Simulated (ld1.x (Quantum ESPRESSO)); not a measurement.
# A PAW potential for C, from input to tests

Aim: build the potential from the settings below, then test how well it stands in for the atom: other configurations, scattering, ghost states and the plane-wave cutoff that it needs.

The numbers are computed with ld1.x (Quantum ESPRESSO) 7.5 (PBE, scalar-relativistic, spin-unpolarised reference atom).

## 1. Settings

Typed settings, in words:

```
element                 : carbon (C, Z = 6)
type                    : PAW
frozen core             : [He]
valence charge          : 4
reference configuration : 2s2 2p2
partial waves           : 2s (bound): rcut 1.25, rcutus 1.40 bohr; 2s channel at 0.4 Ry: rcut 1.25, rcutus 1.40 bohr; 2p (bound): rcut 2.40, rcutus 3.30 bohr; 2p channel at 0.1 Ry: rcut 2.40, rcutus 3.30 bohr; 3d channel at 0.05 Ry: rcut 1.85, rcutus 2.55 bohr
local potential         : all-electron potential smoothed inside 1.60 bohr (lloc = -1)
core correction         : Bessel-smoothed model core inside 1.10 bohr
augmentation charge     : BESSEL, radius 0.95 bohr
```

## 2. The generation run

Input file C.in:

```
 &input
   title='C', zed=6., rel=1, dft='PBE', iswitch=3,
   config='[He] 2s2 2p2 3d-2',
   nld=3, rlderiv=3.60, eminld=-3.0, emaxld=5.0, deld=0.02
 /
 &inputp
   pseudotype=3, lpaw=.true., tm=.true., lloc=-1, rcloc=1.60,
   nlcc=.true., new_core_ps=.true., rcore=1.10,
   which_augfun='BESSEL', rmatch_augfun=0.95,
   file_pseudopw='C.UPF', file_wfcaegen='ae.wfc', file_wfcncgen='nc.wfc', file_beta='beta', file_chi='chi', file_wfcusgen='us.wfc'
 /
5
2S  1  0   2.00   0.00  1.25  1.40  0.0
2S  1  0   0.00   0.40  1.25  1.40  0.0
2P  2  1   2.00   0.00  2.40  3.30  0.0
2P  2  1   0.00   0.10  2.40  3.30  0.0
3D  3  2  -2.00   0.05  1.85  2.55  0.0
 &test
   configts(1)='2s2 2p2'
 /
```

The run is started by

```
$ ld1.x < C.in > C.out
```

What the program wrote to C.out (without the banner and most projector matrices):

```text
     Program LD1 v.7.5

     !!!!!!!!!!!!!!!!!!! WARNING !!!!!!!!!!!!!!!!!!!!!!!
     Message from routine ld1_readin:
     US requires at least two energies per channel 3D
     !!!!!!!!!!!!!!!!!!!!!!!!!!!!!!!!!!!!!!!!!!!!!!!!!!!
     --------------------------- All-electron run ----------------------------

     C
     scalar relativistic calculation

     atomic number is  6.00
     dft =PBE   lsd =0 sic =0 latt =0  beta=0.20 tr2=1.0E-14
     Exchange-correlation= PBE
                           (   1   4   3   4   0   0   0)
     mesh =1073 r(mesh) = 100.30751 a.u. xmin = -7.00 dx = 0.01250
     1 Ry =  13.60569312 eV, c = 137.03599908

     n l     nl                  e(Ry)          e(Ha)          e(eV)
     1 0     1S 1( 2.00)       -20.0931       -10.0465      -273.3801
     2 0     2S 1( 2.00)        -1.0107        -0.5053       -13.7509
     2 1     2P 1( 2.00)        -0.3885        -0.1942        -5.2856

     final scf error:  7.5E-15 reached in  29 iterations

     Etot =     -75.529949 Ry,     -37.764975 Ha,   -1027.637314 eV

     Ekin =      75.328024 Ry,      37.664012 Ha,    1024.889976 eV
     Encl =    -176.093472 Ry,     -88.046736 Ha,   -2395.873743 eV
     Eh   =      35.391585 Ry,      17.695793 Ha,     481.527051 eV
     Exc  =     -10.156087 Ry,      -5.078043 Ha,    -138.180598 eV

     normalization and overlap integrals

     s(1S/1S) =  1.000000  <r> =   0.2706  <r2> =    0.0993  r(max) =   0.1730
     s(2S/2S) =  1.000000  <r> =   1.5715  <r2> =    2.9912  r(max) =   1.2162
     s(2P/2P) =  1.000000  <r> =   1.7999  <r2> =    4.2589  r(max) =   1.2011

     ------------------------ End of All-electron run ------------------------

     --------------------- Generating PAW atomic setup --------------------

      Generating local potential from pseudized AE potential:
      Matching radius rcloc =   1.6000

      Local pseudo, rcloc= 1.581 Estimated cut-off energy=     9.71 Ry

      Computing core charge for nlcc:

       r > 1.10 : true rho core
      Core charge pseudized with two Bessel functions
      Integrated core pseudo-charge :   0.09
      Wfc-us  2S rcutus= 1.395  Estimated cut-off energy=    23.52 Ry
      Wfc-us  2S rcutus= 1.395  Estimated cut-off energy=    27.02 Ry
      Wfc-us  2P rcutus= 3.265  Estimated cut-off energy=     7.69 Ry
      Wfc-us  2P rcutus= 3.265  Estimated cut-off energy=    14.86 Ry
      Wfc-us  3D rcutus= 2.543  Estimated cut-off energy=    15.75 Ry

     Required augmentation: BESSEL   radius:    0.950000
     Suggested rho cutoff for augmentation: 107.93 Ry

     Estimated PAW energy =  -17.765830 Ryd

     The PAW screened D coefficients
     0.87270     0.70686     0.00000     0.00000     0.00000
     0.70686     0.57477     0.00000     0.00000     0.00000
     0.00000     0.00000    -0.36658    -0.08143     0.00000
     0.00000     0.00000    -0.08143    -0.43445     0.00000
     0.00000     0.00000     0.00000     0.00000    -0.00269

     The PAW descreened D coefficients (US)
     0.56189     0.41811     0.00000     0.00000     0.00000
     0.41811     0.31730     0.00000     0.00000     0.00000
     0.00000     0.00000     3.41435     0.28400     0.00000
     0.00000     0.00000     0.28400    -2.57627     0.00000
     0.00000     0.00000     0.00000     0.00000    -0.00633

     ------------------- End of pseudopotential generation -------------------

     [... the all-electron block is printed once more ...]


     Computing logarithmic derivative in   3.58590
     Computing logarithmic derivative in   3.58590
     Computing the partial wave expansion
     R is outside the sphere for l=    0 j= 0.00
     R is outside the sphere for l=    0 j= 0.00
     R is outside the sphere for l=    1 j= 0.00
     R is outside the sphere for l=    1 j= 0.00
     R is outside the sphere for l=    2 j= 0.00

     ---------------------- Testing the pseudopotential ----------------------

     C
     scalar relativistic calculation

     atomic number is  6.00   valence charge is  4.00
     dft = SLA  PW   PBX  PBC   lsd =0 sic =0 latt =0  beta=0.20 tr2=1.0E-14
     mesh =1073 r(mesh) = 100.30751 xmin = -7.00 dx = 0.01250

     n l     nl             e AE (Ry)        e PS (Ry)    De AE-PS (Ry)
     1 0     2S   1( 2.00)       -1.01067       -1.01067        0.00000
     2 1     2P   1( 2.00)       -0.38849       -0.38849       -0.00000

     eps = 2.7E-16  iter =  6

     Etot =     -75.529949 Ry,     -37.764975 Ha,   -1027.637314 eV
     Etotps =   -17.765838 Ry,      -8.882919 Ha,    -241.716533 eV

     Ekin =      11.490139 Ry,       5.745069 Ha,     156.331303 eV
     Encl =     -27.864949 Ry,     -13.932474 Ha,    -379.121945 eV
     Ehrt =       8.765059 Ry,       4.382529 Ha,     119.254700 eV
     Ecxc =     -10.156086 Ry,      -5.078043 Ha,    -138.180591 eV
     (Ecc =      -0.060488 Ry,      -0.030244 Ha,      -0.822984 eV)

     ---------------------- End of pseudopotential test ----------------------
```

It took 0.73 s on 1 thread, shared host. This counts the later configuration tests of the new file too.

Partial waves on a coarse radial grid (AE all-electron, PS pseudo):

| r (bohr) | 2s AE | 2s PS |
| --- | --- | --- |
| 0.165 | -0.3422 | 0.2021 |
| 0.330 | -0.0941 | 0.3892 |
| 0.495 | 0.2328 | 0.5486 |
| 0.660 | 0.4983 | 0.6725 |
| 0.825 | 0.6782 | 0.7581 |
| 0.990 | 0.7792 | 0.8071 |
| 1.155 | 0.8183 | 0.8240 |
| 1.320 | 0.8134 | 0.8136 |
| 1.485 | 0.7798 | 0.7798 |
| 1.650 | 0.7287 | 0.7287 |
| 1.815 | 0.6685 | 0.6685 |
| 1.980 | 0.6050 | 0.6050 |
| 2.145 | 0.5417 | 0.5417 |
| 2.310 | 0.4811 | 0.4811 |
| 2.475 | 0.4244 | 0.4244 |
| 2.640 | 0.3725 | 0.3725 |
| 2.805 | 0.3256 | 0.3256 |
| 2.970 | 0.2836 | 0.2836 |
| 3.135 | 0.2464 | 0.2464 |
| 3.300 | 0.2135 | 0.2135 |
| 3.465 | 0.1847 | 0.1847 |
| 3.630 | 0.1595 | 0.1595 |
| 3.795 | 0.1374 | 0.1374 |
| 3.960 | 0.1184 | 0.1184 |
| 4.125 | 0.1018 | 0.1018 |
| 4.290 | 0.0874 | 0.0874 |

## 3. Transferability test

Input file C.test.in:

```
 &input
   title='C', zed=6., rel=1, dft='PBE', iswitch=2,
   config='[He] 2s2 2p2 3d-2'
 /
 &test
   file_pseudo='C.UPF', nconf=8,
   configts(1)='2s2 2p2',
   configts(2)='2s2 2p1',
   configts(3)='2s2 2p0',
   configts(4)='2s1 2p0',
   configts(5)='2s2 2p1.5',
   configts(6)='2s1 2p2',
   configts(7)='2s1 2p3',
   configts(8)='2s0 2p4'
 /
```

The run is started by

```
$ ld1.x < C.test.in > C.test.out
```

C.test.out, the pseudopotential blocks:

```text
     ---------------------- Testing the pseudopotential ----------------------

     C
     scalar relativistic calculation

     atomic number is  6.00   valence charge is  4.00
     dft =SLA  PW   PBX  PBC   lsd =0 sic =0 latt =0  beta=0.20 tr2=1.0E-14
     mesh =1073 r(mesh) = 100.30751 xmin = -7.00 dx = 0.01250

     n l     nl             e AE (Ry)        e PS (Ry)    De AE-PS (Ry)
     1 0     2S   1( 2.00)       -1.01067       -1.01067        0.00000
     2 1     2P   1( 2.00)       -0.38849       -0.38849       -0.00000

     eps = 2.7E-16  iter =  6

     Etot =     -75.529950 Ry,     -37.764975 Ha,   -1027.637315 eV
     Etotps =   -17.765838 Ry,      -8.882919 Ha,    -241.716533 eV

     Ekin =      11.490139 Ry,       5.745069 Ha,     156.331303 eV
     Encl =     -27.864949 Ry,     -13.932474 Ha,    -379.121945 eV
     Ehrt =       8.765059 Ry,       4.382529 Ha,     119.254700 eV
     Ecxc =     -10.156086 Ry,      -5.078043 Ha,    -138.180591 eV
     (Ecc =      -0.060488 Ry,      -0.030244 Ha,      -0.822984 eV)

     ---------------------- End of pseudopotential test ----------------------
```

7 tests gave no usable energy difference (2s2 2p1; 2s2 2p0; 2s1 2p0; 2s2 2p1.5; others); the test run stopped with "negative rho".

## 4. Logarithmic derivatives

Taken from the files of the generation run. The phase is arctan(r·u′/u) with u = r·R, unwrapped, with energies in Ry. A pole is an energy at which the radial function vanishes at the test radius. The pseudo phase is shifted by a multiple of π to meet the all-electron one at the reference energy. Levels narrower than the energy grid can be missing from the poles. Left out: p, where the overlap operator is not positive , so their phases aren't trusted. The last column is the largest difference on the grid between −1 and +1 Ry.

```tsv
channel	radius (bohr)	reference (Ry)	poles AE	poles PS	window around the reference with phases within 0.05 rad (Ry)	largest difference near zero (rad)
s	3.59	-1.01	-0.96, 1.91	-0.96, 1.91	the whole range	0.000
d	3.59	0.05	1.65, 4.87	1.67	below 2.6	0.005
```

Phases (rad) along the scan:

| E (Ry) | d AE | d PS | s AE | s PS |
| --- | --- | --- | --- | --- |
| -3.00 | 1.417 | 1.417 | 1.401 | 1.401 |
| -2.52 | 1.405 | 1.405 | 1.383 | 1.383 |
| -2.04 | 1.389 | 1.389 | 1.356 | 1.356 |
| -1.56 | 1.367 | 1.367 | 1.305 | 1.305 |
| -1.08 | 1.335 | 1.335 | 0.563 | 0.563 |
| -0.60 | 1.283 | 1.283 | -1.835 | -1.835 |
| -0.12 | 1.179 | 1.179 | -2.025 | -2.025 |
| 0.36 | 0.839 | 0.839 | -2.731 | -2.731 |
| 0.84 | -0.824 | -0.819 | -4.237 | -4.237 |
| 1.32 | -1.442 | -1.438 | -4.573 | -4.573 |
| 1.80 | -1.615 | -1.608 | -4.693 | -4.693 |
| 2.28 | -1.758 | -1.740 | -4.771 | -4.771 |
| 2.76 | -2.119 | -2.010 | -4.852 | -4.852 |
| 3.24 | -4.025 | -3.665 | -4.990 | -4.990 |
| 3.72 | -4.510 | -4.451 | -5.531 | -5.538 |
| 4.20 | -4.630 | -4.603 | -7.294 | -7.300 |
| 4.68 | -4.693 | -4.673 | -7.644 | -7.645 |

## 5. Plane-wave convergence, by spherical Bessel functions

A separate test, outside the generator: the pseudo-atom's Hamiltonian at the reference potential is diagonalised in spherical Bessel functions j_l(qr) that vanish at 20 bohr, with q² up to the cutoff.

No cutoffs are read. The overlap operator is not positive in p (lowest eigenvalue -0.432), so the test is not defined there. The ghost test is not conclusive.

## 6. What came out

| quantity | value |
| --- | --- |
| cutoffs | not determined |
| bound ghosts | not determined |
| configuration tests | no usable energy difference |
| largest phase difference near zero energy, channels read | 0.005 rad |
| lowest eigenvalue of the overlap (Bessel basis) | -0.432 (p) |

What this shows: The overlap operator is not positive definite in p, so a plane-wave run would break down once the basis is large enough. The test run broke off, so later configurations gave nothing; no test gave an energy difference. No cutoffs are read. Ghosts could not be judged. Near zero energy the phases of the channels with partial waves that could be evaluated agree within 0.005 rad.
